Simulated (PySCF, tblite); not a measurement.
**C2H11GeNSi2: geometry, infrared bands and NMR shifts**

Aim: predict the infrared bands and NMR shifts of C2H11GeNSi2 (`C=C[Si@](N)([SiH3])[GeH3]`).

The runs use tblite 0.8.0 and PySCF 2.14.0, with density-fitted response routines of our own; the level of theory stands in each step. All values are computed, except where a source is named. Atoms count from 0, in the outputs and in this text.

### Step 1. The starting structure

17 atoms, charge 0, multiplicity 1; geometry from: force field or distance geometry start.

Bonds of the start (Å): C0–C1 1.32, C1–Si2 1.85, Si2–N3 1.77, Si2–Si4 2.23, Si2–Ge5 2.31, C0–H6 1.09, C0–H7 1.08, C1–H8 1.09, N3–H9 1.06, N3–H10 1.04, Si4–H11 1.47, Si4–H12 1.47, Si4–H13 1.48, Ge5–H14 1.54, Ge5–H15 1.56, Ge5–H16 1.55.

### Step 2. Relaxing the molecule with GFN2-xTB

The job: settings as JSON, then the geometry in Å.

```
{"job": {"kind": "relax", "xc": "GFN2-xTB", "basis": "xTB"}, "charge": 0, "multiplicity": 1}
C     -2.405700    -0.501500     0.118900
C     -1.423200    -0.283200     0.971000
Si     0.292100     0.125900     0.396300
N      1.369000     0.336000     1.791200
Si     0.227400     2.028500    -0.769600
Ge     1.069100    -1.572500    -0.961400
H     -3.404700    -0.740600     0.483200
H     -2.246600    -0.425000    -0.947500
H     -1.596400    -0.366500     2.048700
H      1.407000    -0.598200     2.286300
H      2.321800     0.510700     1.417200
H     -0.277600     3.111800     0.080500
H     -0.667900     1.861400    -1.923800
H      1.589700     2.351900    -1.244700
H      0.122700    -1.729300    -2.171500
H      1.117300    -2.890100    -0.134800
H      2.499000    -1.207400    -1.449900
```

Launch:

```
$ OMP_NUM_THREADS=1 python probes_run.py task.json out
```

The driver reads the jobs from task.json and runs them one after another.

Log:

```text
step      E/eV     max force
  0    -493.33284    1.691
  1    -493.45333    0.698
  2    -493.51705    0.839
  3    -493.56673    0.837
  4    -493.64009    0.721
  5    -493.67802    0.530
  6    -493.70238    0.468
  7    -493.72822    0.712
  8    -493.75483    0.629
  9    -493.77569    0.517
 10    -493.78635    0.310
 11    -493.79229    0.328
 12    -493.79826    0.361
 13    -493.80404    0.263
 14    -493.80827    0.176
 15    -493.81094    0.135
 16    -493.81315    0.129
 17    -493.81582    0.156
 18    -493.81928    0.216
 19    -493.82300    0.181
 20    -493.82595    0.152
 21    -493.82789    0.128
 22    -493.82957    0.103
 23    -493.83151    0.127
 24    -493.83358    0.129
 25    -493.83540    0.125
 26    -493.83672    0.095
 27    -493.83771    0.074
 28    -493.83876    0.077
 29    -493.83995    0.092
 30    -493.84111    0.097
 31    -493.84211    0.092
 32    -493.84299    0.087
 33    -493.84385    0.080
 34    -493.84461    0.070
 35    -493.84513    0.058
 36    -493.84545    0.053
 37    -493.84568    0.048
 38    -493.84594    0.044
 39    -493.84621    0.041
 40    -493.84640    0.030
 41    -493.84651    0.019
 42    -493.84659    0.019
 43    -493.84668    0.031
 44    -493.84684    0.047
 45    -493.84707    0.058
 46    -493.84731    0.051
 47    -493.84751    0.033
 48    -493.84767    0.035
 49    -493.84787    0.041
 50    -493.84819    0.059
 51    -493.84861    0.064
 52    -493.84898    0.042
 53    -493.84921    0.035
 54    -493.84938    0.032
 55    -493.84958    0.036
 56    -493.84979    0.034
 57    -493.84995    0.027
 58    -493.85007    0.029
 59    -493.85022    0.028
 60    -493.85044    0.045
 61    -493.85071    0.050
 62    -493.85093    0.033
 63    -493.85104    0.019
 64    -493.85111    0.019
 65    -493.85118    0.020
 66    -493.85126    0.025
 67    -493.85133    0.023
 68    -493.85139    0.021
 69    -493.85147    0.021
 70    -493.85157    0.021
 71    -493.85166    0.023
 72    -493.85174    0.022
 73    -493.85183    0.022
 74    -493.85196    0.038
 75    -493.85211    0.043
 76    -493.85226    0.031
 77    -493.85239    0.031
 78    -493.85255    0.032
 79    -493.85281    0.059
 80    -493.85324    0.090
 81    -493.85373    0.090
 82    -493.85417    0.051
 83    -493.85459    0.049
 84    -493.85501    0.093
 85    -493.85561    0.160
 86    -493.85657    0.139
 87    -493.85821    0.218
 88    -493.85879    0.079
 89    -493.85933    0.090
 90    -493.85997    0.076
 91    -493.86064    0.078
 92    -493.86118    0.070
 93    -493.86146    0.070
 94    -493.86185    0.049
 95    -493.86223    0.068
 96    -493.86269    0.060
 97    -493.86299    0.045
 98    -493.86332    0.049
 99    -493.86361    0.053
100    -493.86331    0.133
101    -493.86399    0.030
102    -493.86414    0.026
103    -493.86410    0.114
104    -493.86447    0.027
105    -493.86462    0.027
106    -493.86121    0.315
107    -493.86498    0.034
108    -493.86523    0.025
109    -493.86382    0.279
110    -493.86584    0.043
111    -493.86623    0.028
112    -493.86276    0.319
113    -493.86662    0.023
114    -493.86688    0.019
115    -493.86578    0.214
116    -493.86729    0.023
117    -493.86749    0.026
118    -493.86763    0.103
119    -493.86797    0.031
120    -493.86817    0.031
121    -493.86942    0.048
122    -493.86982    0.049
123    -493.86994    0.014
124    -493.86999    0.032
125    -493.87007    0.054
126    -493.87022    0.047
127    -493.87038    0.031
128    -493.87049    0.020
129    -493.87068    0.034
130    -493.87086    0.046
131    -493.87111    0.039
132    -493.87128    0.029
133    -493.87136    0.021
134    -493.87142    0.026
135    -493.87151    0.027
136    -493.87163    0.031
137    -493.87173    0.026
138    -493.87182    0.018
139    -493.87189    0.021
140    -493.87194    0.024
141    -493.87201    0.024
142    -493.87207    0.018
143    -493.87210    0.012
144    -493.87212    0.012
145    -493.87214    0.011
146    -493.87217    0.013
147    -493.87220    0.014
148    -493.87223    0.012
149    -493.87226    0.015
150    -493.87230    0.015
151    -493.87234    0.013
152    -493.87237    0.012
153    -493.87242    0.014
154    -493.87249    0.016
155    -493.87259    0.022
156    -493.87269    0.022
157    -493.87279    0.024
158    -493.87286    0.024
159    -493.87293    0.016
160    -493.87301    0.016
161    -493.87307    0.023
162    -493.87313    0.024
163    -493.87319    0.025
164    -493.87326    0.021
165    -493.87332    0.021
166    -493.87339    0.026
167    -493.87348    0.026
168    -493.87359    0.034
169    -493.87370    0.031
170    -493.87378    0.017
171    -493.87383    0.017
172    -493.87386    0.015
173    -493.87389    0.015
174    -493.87393    0.015
175    -493.87399    0.028
176    -493.87405    0.037
177    -493.87411    0.036
178    -493.87417    0.023
179    -493.87423    0.016
180    -493.87429    0.016
181    -493.87435    0.024
182    -493.87441    0.025
183    -493.87449    0.028
184    -493.87458    0.033
185    -493.87469    0.036
186    -493.87479    0.040
187    -493.87485    0.034
188    -493.87493    0.024
189    -493.87497    0.022
190    -493.87503    0.015
191    -493.87505    0.015
192    -493.87507    0.010
```

The steps of the relaxation: (not every step is listed)

```
step  energy from step 0 (eV)  largest force (eV/Å)
   0                   0.0000                1.6906
   1                  -0.1205                0.6979
   2                  -0.1842                0.8391
   3                  -0.2339                0.8375
   4                  -0.3073                0.7209
   5                  -0.3452                0.5305
   6                  -0.3695                0.4679
   7                  -0.3954                0.7123
   8                  -0.4220                0.6292
  25                  -0.5026                0.1250
  42                  -0.5138                0.0186
  59                  -0.5174                0.0284
  76                  -0.5194                0.0313
  93                  -0.5286                0.0704
 110                  -0.5330                0.0426
 127                  -0.5375                0.0314
 144                  -0.5393                0.0124
 161                  -0.5402                0.0232
 178                  -0.5413                0.0234
 187                  -0.5420                0.0335
 188                  -0.5421                0.0244
 189                  -0.5421                0.0223
 190                  -0.5422                0.0147
 191                  -0.5422                0.0148
 192                  -0.5422                0.0101
```

Close pairs (by a distance rule), those that changed most:

```
   bond  before (Å)  after (Å)  change (Å)
Si2–Si4       2.232      2.324      +0.092
Si2–Ge5       2.309      2.379      +0.070
  N3–H9       1.058      1.009      -0.049
Ge5–H15       1.556      1.508      -0.048
Ge5–H16       1.555      1.507      -0.047
Ge5–H14       1.544      1.505      -0.039
 Si2–N3       1.775      1.736      -0.039
 C1–Si2       1.855      1.889      +0.034
```

The next job starts from the end point, and lists it.

### Step 3. Harmonic vibrations with GFN2-xTB

The job: settings as JSON, then the geometry in Å.

```
{"job": {"kind": "ir", "xc": "GFN2-xTB", "basis": "xTB"}, "charge": 0, "multiplicity": 1}
C     -2.284120    -1.015958     0.378255
C     -1.459307    -0.154895     0.948800
Si     0.272429     0.226641     0.297376
N      1.234391     0.323490     1.738725
Si     0.419706     2.292850    -0.756525
Ge     0.887327    -1.578279    -1.125096
H     -3.283269    -1.208151     0.739844
H     -1.986366    -1.584386    -0.493401
H     -1.794116     0.394799     1.819799
H      1.160048    -0.410300     2.426666
H      2.196280     0.612576     1.662257
H     -0.036485     3.405093     0.079124
H     -0.382816     2.320149    -1.983220
H      1.799061     2.603808    -1.150644
H      0.222487    -1.629968    -2.473985
H      0.682008    -2.981233    -0.612305
H      2.345743    -1.604207    -1.505581
```

Log:

```text
mode    cm-1     km/mol
  1      14.7      0.03
  2      44.4      0.38
  3      75.7      2.24
  4      83.7      0.49
  5     104.4      2.54
  6     120.7      3.33
  7     147.5     10.49
  8     166.1      0.81
  9     193.8     30.62
 10     291.6     15.17
 11     319.8     16.73
 12     329.9     14.02
 13     350.8      7.86
 14     426.8     17.25
 15     431.8     22.31
 16     461.0      7.80
 17     510.6     61.50
 18     524.2    303.15
 19     689.4     65.00
 20     771.0    868.91
 21     801.9     38.44
 22     806.1    139.40
 23     809.5    127.77
 24     822.7    536.96
 25     863.6     65.50
 26     896.2    155.03
 27     901.2    113.94
 28     915.8     51.07
 29     993.7      4.85
 30    1018.5     13.74
 31    1255.5      1.55
 32    1414.7      2.55
 33    1522.1     46.95
 34    1666.8      5.47
 35    1877.4    318.50
 36    1970.9    560.19
 37    1985.8    545.22
 38    2211.4    316.53
 39    2227.2    299.68
 40    2244.7    313.66
 41    3029.7     25.88
 42    3038.6     47.05
 43    3075.4     68.62
 44    3454.1      3.00
 45    3493.7      2.18
```

The strongest bands and the atoms that carry them (share of the mass-weighted mode):

```
cm⁻¹  km/mol                                 atoms
 524   303.1  H10 27 %, H9 24 %, N3 18 %, Si2 15 %
 771   868.9          H12 28 %, H11 25 %, H13 25 %
 823   537.0          H15 23 %, H16 21 %, H14 20 %
1877   318.5          H15 42 %, H16 32 %, H14 25 %
1971   560.2                    H15 50 %, H16 47 %
1986   545.2                    H14 72 %, H16 20 %
2211   316.5                              H13 97 %
2245   313.7                              H11 97 %
```

### Step 4. Shielding tensors: PBE0/pcSseg-1

The job, as its differences from that of step 3:

```diff
@@ -1,2 +1,2 @@
-{"job": {"kind": "ir", "xc": "GFN2-xTB", "basis": "xTB"}, "charge": 0, "multiplicity": 1}
+{"job": {"kind": "nmr", "xc": "PBE0", "basis": "pcSseg-1"}, "charge": 0, "multiplicity": 1}
 C     -2.284120    -1.015958     0.378255
```

Level: GIAO PBE0/pcSseg-1 NMR shielding, non-relativistic, gas phase.

Log:

```text
coarse grid: 62912 points
cycle   1  E = -2792.5511261728  dE = -3.869e-01  |g| = 9.374e-01  |ddm| = 3.799e+00
cycle   2  E = -2792.4966867756  dE =  5.444e-02  |g| = 1.006e+00  |ddm| = 1.241e+00
cycle   3  E = -2792.6308203274  dE = -1.341e-01  |g| = 1.499e-01  |ddm| = 9.484e-01
cycle   4  E = -2792.6354196920  dE = -4.599e-03  |g| = 5.733e-02  |ddm| = 2.257e-01
cycle   5  E = -2792.6360669645  dE = -6.473e-04  |g| = 1.170e-02  |ddm| = 5.713e-02
cycle   6  E = -2792.6360988646  dE = -3.190e-05  |g| = 4.690e-03  |ddm| = 1.342e-02
cycle   7  E = -2792.6361040166  dE = -5.152e-06  |g| = 7.933e-04  |ddm| = 4.552e-03
final grid: 129392 points
cycle   8  E = -2792.6361321288  dE =  5.656e-08  |g| = 1.112e-03  |ddm| = 3.152e-03
cycle   9  E = -2792.6361317018  dE =  4.270e-07  |g| = 1.763e-03  |ddm| = 2.769e-03
cycle  10  E = -2792.6361324349  dE = -7.330e-07  |g| = 1.796e-04  |ddm| = 1.527e-03
cycle  11  E = -2792.6361324435  dE = -8.607e-09  |g| = 3.113e-05  |ddm| = 1.918e-04
cycle  12  E = -2792.6361324437  dE = -2.074e-10  |g| = 3.704e-06  |ddm| = 4.420e-05
converged SCF energy = -2792.6361324437

GIAO shielding tensors (ppm)
atom      isotropic    diamagn.    paramagn.     s11        s22        s33       span
  0 C       41.929     254.992    -213.063    -83.481     45.441    163.826    247.308
  1 C       39.954     261.918    -221.964    -73.735     29.102    164.494    238.229
  2 Si     361.389     880.004    -518.616    310.317    367.613    406.236     95.919
  3 N      253.370     317.044     -63.673    220.357    244.929    294.825     74.467
  4 Si     463.378     880.401    -417.023    449.357    459.796    480.980     31.624
  5 Ge    1721.522    2760.136   -1038.614   1674.255   1726.698   1763.613     89.358
  6 H       25.163      28.760      -3.597     22.258     24.549     28.682      6.424
  7 H       25.429      33.002      -7.572     21.693     24.166     30.429      8.736
  8 H       24.900      31.295      -6.395     22.486     24.899     27.315      4.829
  9 H       31.522      31.202       0.319     24.251     27.902     42.413     18.162
 10 H       31.811      31.082       0.729     24.226     28.422     42.787     18.560
 11 H       28.207      28.927      -0.719     24.687     25.811     34.124      9.437
 12 H       28.377      29.317      -0.941     24.896     26.725     33.510      8.614
 13 H       28.217      29.331      -1.114     24.907     26.427     33.316      8.410
 14 H       28.545      31.227      -2.682     22.291     22.932     40.413     18.121
 15 H       28.607      31.057      -2.449     22.269     23.182     40.371     18.102
 16 H       28.691      30.743      -2.052     22.359     23.432     40.282     17.924
```

It took 29 s on 1 thread of AMD EPYC 7R43, shared host; peak memory 0.82 GiB.

Shifts follow as δ = σ(reference) − σ, with reference shieldings (ppm) from runs at the same level and on the same kind of geometry: ¹H TMS 31.72, ¹³C TMS 186.9, ²⁹Si TMS 349.2, ¹⁵N NH3 267.7, ⁷³Ge GeMe4 1331. The references are single molecules in the gas phase, so shifts against H2O, NH3, PH3, H3PO4 or CFCl3 are not on the usual liquid scales and can be off by tens of ppm. Atoms listed in one row are averaged.

```
        atoms                           environment  σ (ppm)  δ (ppm)
           C1                             alkene CH     40.0    147.0
           C0                  terminal =CH2 carbon     41.9    145.0
           H8              hydrogen on an alkene CH    24.90     6.82
           H6    hydrogen on a terminal =CH2 carbon    25.16     6.55
           H7    hydrogen on a terminal =CH2 carbon    25.43     6.29
H11, H12, H13    hydrogen on a silicon bonded to Si    28.27     3.45
H14, H15, H16  hydrogen on a germanium bonded to Si    28.61     3.10
      H9, H10   hydrogen on a nitrogen bonded to Si    31.67     0.05
          Si2        silicon bonded to C, Ge, N, Si    361.4    -12.2
          Si4             silicon bonded to Si, 3 H    463.4   -114.2
           N3            nitrogen bonded to Si, 2 H    253.4     14.4
          Ge5           germanium bonded to Si, 3 H     1722     -391
```

Charges from the same density, by scheme (e):

```
atoms  Mulliken    IAO  Hirshfeld  ESP fit
   C0     -0.15  -0.27      -0.08    -0.42
   C1     -0.51  -0.41      -0.14    -0.19
  Si2      0.70   0.67       0.26     0.49
   N3     -0.62  -0.83      -0.32    -1.02
  Si4      0.24   0.27       0.21     0.13
  Ge5     -0.27   0.10       0.16    -0.03
```

Mayer bond orders: C0–C1 1.98, C1–Si2 0.87, Si2–N3 1.01, Si2–Si4 0.91, Si2–Ge5 0.80.

### Step 5. Results

| quantity | value |
| --- | --- |
| strongest single infrared mode (GFN2-xTB) | 771 cm⁻¹, 869 km/mol |
| zero-point energy (GFN2-xTB) | 70.6 kcal/mol |
| ¹³C shifts against TMS (PBE0/pcSseg-1) | 147.0, 145.0 ppm |
| ¹H shifts against TMS (PBE0/pcSseg-1, means over atoms taken as alike) | 6.82, 6.55, 6.29, 3.45, 3.10, 0.05 ppm |
| ²⁹Si shifts against TMS (PBE0/pcSseg-1) | -12.2, -114.2 ppm |
| ¹⁵N shifts against NH3 (PBE0/pcSseg-1) | 14.4 ppm |
| ⁷³Ge shifts against GeMe4 (PBE0/pcSseg-1) | -391 ppm |

**Reading.** Relaxing lowered the energy by 0.542 eV in 192 steps; the close pair that moved most is Si2–Si4, from 2.232 to 2.324 Å. All 45 modes are real, so the xTB geometry is a minimum. The strongest single mode, at 771 cm⁻¹, has its largest shares on H12, H11 and H13 (the list is cut at 3 atoms). Unscaled tight-binding wavenumbers are off by several per cent, some by more. Its intensities can rank the bands wrongly. The most deshielded carbon is C1 (alkene CH), at 147.0 ppm: as expected for a trigonal carbon in a double bond. H8 (hydrogen on an alkene CH) lies farthest downfield among hydrogen, at 6.82 ppm; attached to an sp2 carbon and in the plane of the double bond. Spin-orbit coupling is left out, which matters for shieldings and couplings at and beside the heavy atoms.
